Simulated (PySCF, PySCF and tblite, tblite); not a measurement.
**C9H10O: a path driven as a shift of bonds, and NMR exchange**

Aim: the barrier and rate of a shift of bonds in C9H10O (`CO[C@]12C=C[C@@H]3[C@H](C=C1)[C@@H]32`), and what it does to NMR lines.

Programs: PySCF 2.14.0 with density-fitted response routines of our own, and tblite 0.8.0. All values are computed, except where a source is named. Atoms count from 0 throughout.

## Step 1: The starting structure

20 atoms, charge 0, multiplicity 1; geometry from: force field or distance geometry start.

Bonds of the start (Å): C0–H10 1.10, C0–H11 1.09, C0–H12 1.08, C0–O1 1.42, C2–C3 1.53, C2–C8 1.52, C2–C9 1.54, C3–C4 1.34, C3–H13 1.08, C4–C5 1.49, C4–H14 1.09, C5–C6 1.53, C5–C9 1.50, C5–H15 1.07, C6–C7 1.49, C6–C9 1.50, C6–H16 1.08, C7–C8 1.35, C7–H17 1.09, C8–H18 1.08, C9–H19 1.07, O1–C2 1.39.

## Step 2: GFN2-xTB relaxation, start minimum

Job settings and geometry (Å):

```
{"job": {"xc": "GFN2-xTB", "basis": "xTB", "kind": "relax"}, "charge": 0, "multiplicity": 1}
C      2.642600    -0.184900    -0.047600
O      1.578400    -0.919700     0.543500
C      0.317900    -0.331700     0.475900
C      0.186100     1.131800     0.898300
C     -0.676800     1.746400     0.082800
C     -1.176700     0.891000    -1.036200
C     -1.763100    -0.510000    -0.817200
C     -1.867100    -1.159800     0.520000
C     -0.724900    -1.139000     1.234200
C     -0.285600    -0.312500    -0.937300
H      2.418100     0.042400    -1.096900
H      2.823500     0.737400     0.509900
H      3.536500    -0.789900     0.001700
H      0.652300     1.543200     1.783200
H     -0.989000     2.788300     0.185700
H     -1.302500     1.367500    -1.985600
H     -2.288900    -0.985400    -1.628300
H     -2.787400    -1.647800     0.847300
H     -0.579100    -1.546000     2.222800
H      0.280500    -0.710800    -1.759200
```

Run with:

```bash
> OMP_NUM_THREADS=1 python ens_run.py task.json out
```

The driver reads the study from task.json and runs its stages one after another.

The program printed:

```text
step      E/eV     max force
  0    -771.45229    1.573
  1    -771.55799    0.721
  2    -771.62301    0.547
  3    -771.66845    0.642
  4    -771.70639    0.491
  5    -771.73066    0.371
  6    -771.75063    0.440
  7    -771.76912    0.375
  8    -771.78836    0.387
  9    -771.80404    0.286
 10    -771.81421    0.236
 11    -771.82132    0.212
 12    -771.82680    0.160
 13    -771.83297    0.190
 14    -771.84067    0.197
 15    -771.84727    0.209
 16    -771.85251    0.176
 17    -771.85636    0.156
 18    -771.85949    0.120
 19    -771.86188    0.099
 20    -771.86334    0.086
 21    -771.86415    0.080
 22    -771.86471    0.060
 23    -771.86515    0.038
 24    -771.86545    0.037
 25    -771.86564    0.036
 26    -771.86578    0.031
 27    -771.86589    0.025
 28    -771.86599    0.021
 29    -771.86607    0.026
 30    -771.86618    0.029
 31    -771.86632    0.027
 32    -771.86645    0.030
 33    -771.86656    0.029
 34    -771.86666    0.030
 35    -771.86678    0.030
 36    -771.86695    0.034
 37    -771.86716    0.044
 38    -771.86742    0.048
 39    -771.86769    0.044
 40    -771.86796    0.037
 41    -771.86816    0.032
 42    -771.86827    0.019
 43    -771.86833    0.016
 44    -771.86838    0.015
 45    -771.86841    0.012
 46    -771.86844    0.013
 47    -771.86847    0.013
 48    -771.86850    0.012
 49    -771.86854    0.013
 50    -771.86857    0.012
 51    -771.86859    0.010
 52    -771.86862    0.010
 53    -771.86864    0.011
 54    -771.86866    0.011
 55    -771.86869    0.010
 56    -771.86872    0.012
 57    -771.86876    0.015
 58    -771.86882    0.017
 59    -771.86887    0.018
 60    -771.86893    0.017
 61    -771.86900    0.018
 62    -771.86908    0.023
 63    -771.86919    0.026
 64    -771.86933    0.031
 65    -771.86947    0.033
 66    -771.86959    0.025
 67    -771.86966    0.016
 68    -771.86971    0.013
 69    -771.86974    0.013
 70    -771.86975    0.017
 71    -771.86978    0.010
 72    -771.86979    0.008
 73    -771.86981    0.008
 74    -771.86982    0.008
 75    -771.86984    0.008
 76    -771.86985    0.009
 77    -771.86986    0.009
 78    -771.86988    0.009
 79    -771.86989    0.009
 80    -771.86991    0.009
 81    -771.86992    0.010
 82    -771.86993    0.009
 83    -771.86994    0.008
 84    -771.86996    0.007
 85    -771.86997    0.010
 86    -771.86999    0.009
 87    -771.87000    0.009
 88    -771.87001    0.007
 89    -771.87002    0.005
 90    -771.87003    0.005
 91    -771.87003    0.005
 92    -771.87004    0.005
 93    -771.87004    0.005
 94    -771.87004    0.005
 95    -771.87005    0.004
 96    -771.87005    0.002
```

Gain 0.418 eV; displacement 0.17 Å root mean square.

## Step 3: Relaxed scan, to the middle

Job settings and geometry (Å):

```
{"job": {"xc": "GFN2-xTB", "basis": "xTB", "coordinate": [["d", [5, 6], 1], ["d", [3, 8], -1]], "kind": "drive"}, "charge": 0, "multiplicity": 1}
C      2.684911    -0.195847    -0.042654
O      1.644461    -0.950644     0.531552
C      0.375125    -0.389307     0.366466
C      0.135416     1.011914     0.901405
C     -0.735826     1.668176     0.131937
C     -1.100916     0.875644    -1.038078
C     -1.695301    -0.554338    -0.825749
C     -1.862680    -1.065343     0.531339
C     -0.705099    -1.044158     1.196048
C     -0.228754    -0.342318    -1.050642
H      2.590805    -0.141463    -1.132729
H      2.705658     0.823859     0.357388
H      3.609495    -0.708922     0.214585
H      0.536245     1.328091     1.847784
H     -1.152289     2.640058     0.330569
H     -1.421193     1.373087    -1.942004
H     -2.360396    -0.889624    -1.608214
H     -2.810914    -1.393256     0.918564
H     -0.527781    -1.327857     2.216349
H      0.313884    -0.707072    -1.906953
```

The program printed:

```text
point  coordinate     E/eV
  0     -0.528     -771.83798
  1     -0.370     -771.75227
  2     -0.189     -771.65507
  3      0.002     -771.62110
```

The highest point is number 3, 5.0 kcal/mol above the first.

## Step 4: Relaxed scan, from the middle, back

Job settings and geometry (Å):

```
{"job": {"xc": "GFN2-xTB", "basis": "xTB", "coordinate": [["d", [5, 6], 1], ["d", [3, 8], -1]], "kind": "drive"}, "charge": 0, "multiplicity": 1}
C      2.721956    -0.190103    -0.069728
O      1.681916    -0.987805     0.454111
C      0.422800    -0.436933     0.289622
C     -0.016992     0.822652     0.991277
C     -0.746789     1.628824     0.121710
C     -0.997036     0.937653    -1.058563
C     -1.677447    -0.684593    -0.819407
C     -1.860691    -1.040679     0.511472
C     -0.688036    -0.802387     1.224446
C     -0.241827    -0.353600    -1.082551
H      2.650416    -0.106639    -1.159301
H      2.706770     0.815362     0.363823
H      3.652165    -0.688659     0.194222
H      0.414976     1.153940     1.918931
H     -1.194755     2.569598     0.386940
H     -1.429304     1.380074    -1.939270
H     -2.383785    -0.888422    -1.605254
H     -2.806428    -1.294760     0.954947
H     -0.504592    -1.116557     2.235525
H      0.277600    -0.709140    -1.961372
```

The program printed:

```text
point  coordinate     E/eV
  0     -0.092     -771.62777
  1     -0.187     -771.65455
  2     -0.280     -771.69823
  3     -0.370     -771.75217
  4     -0.450     -771.80102
  5     -0.527     -771.83763
  6     -0.603     -771.86143
  7     -0.678     -771.86971
```

## Step 5: Relaxed scan, from the middle, on

job is that of step 4.

The program printed:

```text
point  coordinate     E/eV
  0      0.100     -771.63626
  1      0.193     -771.67131
  2      0.287     -771.72333
  3      0.375     -771.78314
  4      0.454     -771.83534
  5      0.531     -771.87616
  6      0.606     -771.90360
  7      0.680     -771.91535
```

## Step 6: Nudged elastic band, leg 1

Job settings and geometry (Å):

```
{"job": {"xc": "GFN2-xTB", "basis": "xTB", "kind": "neb"}, "charge": 0, "multiplicity": 1}
C      2.683231    -0.188462    -0.055357
O      1.646390    -0.948031     0.519047
C      0.375168    -0.388942     0.361363
C      0.134672     1.010322     0.901197
C     -0.741139     1.667009     0.137340
C     -1.109680     0.877007    -1.033278
C     -1.700535    -0.554339    -0.821339
C     -1.860203    -1.070041     0.534987
C     -0.699348    -1.049342     1.193870
C     -0.235438    -0.339303    -1.052796
H      2.582532    -0.124715    -1.144396
H      2.706805     0.827846     0.353250
H      3.609294    -0.703930     0.191765
H      0.538480     1.325199     1.846736
H     -1.158586     2.637557     0.340501
H     -1.434641     1.376067    -1.934655
H     -2.368681    -0.889300    -1.601245
H     -2.805727    -1.401476     0.925816
H     -0.516145    -1.337493     2.211885
H      0.303458    -0.701042    -1.912683
```

The program printed:

```text
image   E - E0 / eV
  0       0.0000
  1       0.0276
  2       0.1779
  3       0.2490
  4       0.0207
  5      -0.0420
  6      -0.0473
```

The highest point is number 3, 5.7 kcal/mol above the first.

## Step 7: Saddle search, leg 1

Job settings and geometry (Å):

```
{"job": {"xc": "GFN2-xTB", "basis": "xTB", "kind": "saddle"}, "charge": 0, "multiplicity": 1}
C      2.723300    -0.185405    -0.071140
O      1.684392    -0.988180     0.446906
C      0.423393    -0.437443     0.290247
C     -0.002017     0.828836     0.986499
C     -0.744478     1.627187     0.127848
C     -1.005484     0.932968    -1.052694
C     -1.679876    -0.681250    -0.815727
C     -1.856985    -1.044305     0.517929
C     -0.683006    -0.817888     1.223536
C     -0.244308    -0.354216    -1.081205
H      2.653813    -0.095958    -1.160341
H      2.704799     0.818858     0.365237
H      3.652716    -0.685395     0.194004
H      0.430310     1.156048     1.915549
H     -1.199185     2.562560     0.400786
H     -1.441852     1.378118    -1.930073
H     -2.388567    -0.890251    -1.598449
H     -2.802354    -1.291903     0.965717
H     -0.498579    -1.125363     2.236119
H      0.273968    -0.707017    -1.960748
```

The program printed:

```text
step      E/eV     max force
  0    -771.62104   0.0592
  1    -771.62147   0.0803
  2    -771.62165   0.0206
  3    -771.62173   0.0028
lowest wavenumbers (cm-1): -406.4 92.2 146.9 154.4 324.1 357.4
```

Point group C1; 1 imaginary mode, 406i cm⁻¹, carried by C8, C3, C6, C5. Steps downhill from it reached both ends.

## Step 8: Shieldings, start: PBE0/pcSseg-1

Job settings and geometry (Å):

```
{"job": {"kind": "nmr", "xc": "PBE0", "basis": "pcSseg-1", "pop": false}, "charge": 0, "multiplicity": 1}
C      2.684911    -0.195847    -0.042654
O      1.644461    -0.950644     0.531552
C      0.375125    -0.389307     0.366466
C      0.135416     1.011914     0.901405
C     -0.735826     1.668176     0.131937
C     -1.100916     0.875644    -1.038078
C     -1.695301    -0.554338    -0.825749
C     -1.862680    -1.065343     0.531339
C     -0.705099    -1.044158     1.196048
C     -0.228754    -0.342318    -1.050642
H      2.590805    -0.141463    -1.132729
H      2.705658     0.823859     0.357388
H      3.609495    -0.708922     0.214585
H      0.536245     1.328091     1.847784
H     -1.152289     2.640058     0.330569
H     -1.421193     1.373087    -1.942004
H     -2.360396    -0.889624    -1.608214
H     -2.810914    -1.393256     0.918564
H     -0.527781    -1.327857     2.216349
H      0.313884    -0.707072    -1.906953
```

The program printed:

```text
coarse grid: 17064 points
cycle   1  E = -423.4067654706  dE =  2.013e+00  |g| = 5.978e-01  |ddm| = 4.237e+00
cycle   2  E = -423.3732666061  dE =  3.350e-02  |g| = 7.604e-01  |ddm| = 1.453e+00
cycle   3  E = -423.4826715618  dE = -1.094e-01  |g| = 9.352e-02  |ddm| = 8.881e-01
cycle   4  E = -423.4840278304  dE = -1.356e-03  |g| = 3.964e-02  |ddm| = 1.228e-01
cycle   5  E = -423.4843639917  dE = -3.362e-04  |g| = 6.286e-03  |ddm| = 5.448e-02
cycle   6  E = -423.4843714392  dE = -7.447e-06  |g| = 2.044e-03  |ddm| = 1.160e-02
final grid: 165800 points
cycle   7  E = -423.5557169834  dE = -4.956e-05  |g| = 1.352e-02  |ddm| = 5.232e-02
cycle   8  E = -423.5556751807  dE =  4.180e-05  |g| = 2.015e-02  |ddm| = 3.730e-02
cycle   9  E = -423.5557559125  dE = -8.073e-05  |g| = 1.418e-03  |ddm| = 2.257e-02
cycle  10  E = -423.5557563519  dE = -4.394e-07  |g| = 2.986e-04  |ddm| = 1.861e-03
cycle  11  E = -423.5557563660  dE = -1.411e-08  |g| = 1.196e-04  |ddm| = 4.289e-04
cycle  12  E = -423.5557563686  dE = -2.569e-09  |g| = 5.846e-05  |ddm| = 1.539e-04
cycle  13  E = -423.5557563694  dE = -8.079e-10  |g| = 1.408e-05  |ddm| = 6.712e-05
converged SCF energy = -423.5557563694

GIAO shielding tensors (ppm)
atom      isotropic    diamagn.    paramagn.     s11        s22        s33       span
  0 C      132.288     244.286    -111.998    106.994    109.135    180.735     73.742
  1 O      294.929     394.297     -99.369    258.484    279.404    346.899     88.414
  2 C       83.929     238.527    -154.598     64.555     73.321    113.910     49.355
  3 C       47.532     255.003    -207.471    -41.643     40.076    144.163    185.806
  4 C       62.356     250.564    -188.208    -26.658     52.219    161.506    188.165
  5 C      139.126     254.507    -115.381    100.098    146.027    171.252     71.154
  6 C      139.345     255.332    -115.987    100.468    144.807    172.759     72.291
  7 C       64.453     249.829    -185.376    -22.860     53.829    162.390    185.249
  8 C       45.236     251.247    -206.011    -44.030     39.767    139.971    184.001
  9 C      132.214     244.848    -112.635     89.719    124.365    182.558     92.839
 10 H       28.617      29.687      -1.070     23.772     26.935     35.144     11.372
 11 H       28.339      29.299      -0.960     23.931     26.697     34.388     10.458
 12 H       28.121      27.724       0.397     23.791     25.558     35.014     11.223
 13 H       25.505      32.261      -6.755     23.060     25.759     27.697      4.637
 14 H       26.704      30.604      -3.900     23.208     26.225     30.680      7.472
 15 H       28.471      32.155      -3.684     22.351     26.092     36.970     14.619
 16 H       28.460      32.263      -3.803     22.110     26.152     37.118     15.008
 17 H       26.783      30.160      -3.377     23.270     26.370     30.709      7.439
 18 H       25.459      31.309      -5.850     22.560     26.257     27.559      4.999
 19 H       28.548      31.856      -3.308     22.400     27.345     35.899     13.500
```

Wall time 45 s (1 thread of Arm Neoverse V1, shared host); peak memory 1 GiB.

This run: HOMO -6.53 eV, LUMO -0.06 eV; dipole 1.51 D.

## Step 9: Shieldings, saddle of leg 1: PBE0/pcSseg-1

Job settings and geometry (Å):

```
{"job": {"kind": "nmr", "xc": "PBE0", "basis": "pcSseg-1", "pop": false}, "charge": 0, "multiplicity": 1}
C      2.725462    -0.176873    -0.060437
O      1.686259    -0.995735     0.432476
C      0.424923    -0.444833     0.281925
C     -0.003206     0.819991     0.980205
C     -0.740556     1.622927     0.117579
C     -1.004500     0.927599    -1.059801
C     -1.685696    -0.683768    -0.812328
C     -1.859016    -1.039689     0.522128
C     -0.680236    -0.810731     1.223500
C     -0.249380    -0.363808    -1.085700
H      2.637217    -0.025674    -1.141358
H      2.726857     0.801371     0.431899
H      3.654205    -0.699654     0.158321
H      0.429676     1.147999     1.908734
H     -1.189325     2.562090     0.387394
H     -1.440346     1.370263    -1.938662
H     -2.398096    -0.891073    -1.591845
H     -2.803508    -1.281167     0.974981
H     -0.493689    -1.115152     2.237006
H      0.262955    -0.724084    -1.966015
```

The program printed:

```text
coarse grid: 17064 points
cycle   1  E = -423.3896982292  dE =  2.101e+00  |g| = 5.866e-01  |ddm| = 4.282e+00
cycle   2  E = -423.3565535477  dE =  3.314e-02  |g| = 7.464e-01  |ddm| = 1.403e+00
cycle   3  E = -423.4632848436  dE = -1.067e-01  |g| = 9.142e-02  |ddm| = 8.399e-01
cycle   4  E = -423.4645003152  dE = -1.215e-03  |g| = 4.358e-02  |ddm| = 1.374e-01
cycle   5  E = -423.4649040134  dE = -4.037e-04  |g| = 1.052e-02  |ddm| = 6.581e-02
cycle   6  E = -423.4649225541  dE = -1.854e-05  |g| = 6.138e-03  |ddm| = 1.946e-02
cycle   7  E = -423.4649327963  dE = -1.024e-05  |g| = 7.595e-04  |ddm| = 7.557e-03
cycle   8  E = -423.4649329310  dE = -1.347e-07  |g| = 1.894e-04  |ddm| = 1.417e-03
final grid: 165800 points
cycle   9  E = -423.5356568798  dE = -5.102e-05  |g| = 1.296e-02  |ddm| = 6.138e-02
cycle  10  E = -423.5356200713  dE =  3.681e-05  |g| = 1.917e-02  |ddm| = 3.557e-02
cycle  11  E = -423.5356918399  dE = -7.177e-05  |g| = 1.538e-03  |ddm| = 2.196e-02
cycle  12  E = -423.5356923537  dE = -5.138e-07  |g| = 2.957e-04  |ddm| = 1.919e-03
cycle  13  E = -423.5356923677  dE = -1.407e-08  |g| = 1.408e-04  |ddm| = 5.185e-04
cycle  14  E = -423.5356923722  dE = -4.442e-09  |g| = 5.532e-05  |ddm| = 2.095e-04
cycle  15  E = -423.5356923729  dE = -7.797e-10  |g| = 9.190e-06  |ddm| = 7.477e-05
converged SCF energy = -423.5356923729

GIAO shielding tensors (ppm)
atom      isotropic    diamagn.    paramagn.     s11        s22        s33       span
  0 C      131.106     244.284    -113.178    103.361    107.056    182.901     79.540
  1 O      286.872     394.020    -107.148    233.877    290.521    336.218    102.342
  2 C       87.909     239.527    -151.618     72.007     74.719    117.000     44.993
  3 C      102.909     255.689    -152.780     39.758    115.750    153.218    113.460
  4 C       78.099     247.965    -169.866     29.423     37.356    167.517    138.094
  5 C      106.540     255.704    -149.164     39.846    126.679    153.097    113.251
  6 C      106.552     256.187    -149.635     39.271    127.003    153.384    114.114
  7 C       79.447     246.963    -167.516     30.546     39.766    168.029    137.483
  8 C       99.906     253.044    -153.138     35.723    116.640    147.357    111.634
  9 C      131.249     244.744    -113.495    110.364    122.804    160.580     50.216
 10 H       29.015      29.633      -0.619     23.915     26.949     36.179     12.264
 11 H       28.566      29.384      -0.819     24.037     26.808     34.852     10.815
 12 H       28.293      27.721       0.572     23.767     25.359     35.753     11.987
 13 H       26.476      32.453      -5.977     20.895     26.683     31.850     10.955
 14 H       27.950      30.568      -2.617     22.095     26.805     34.952     12.857
 15 H       26.739      31.980      -5.241     20.102     26.244     33.871     13.769
 16 H       26.714      31.805      -5.091     19.900     26.324     33.920     14.021
 17 H       28.040      30.010      -1.969     22.121     26.884     35.115     12.993
 18 H       26.368      31.805      -5.437     20.269     27.093     31.743     11.475
 19 H       28.991      31.908      -2.917     22.401     26.975     37.599     15.198
```

It took 40 s on 1 thread of Arm Neoverse V1, shared host; peak memory 1 GiB.

Key values: HOMO -5.81 eV, LUMO -0.25 eV; dipole 1.35 D.

[end of part 1 of 2]
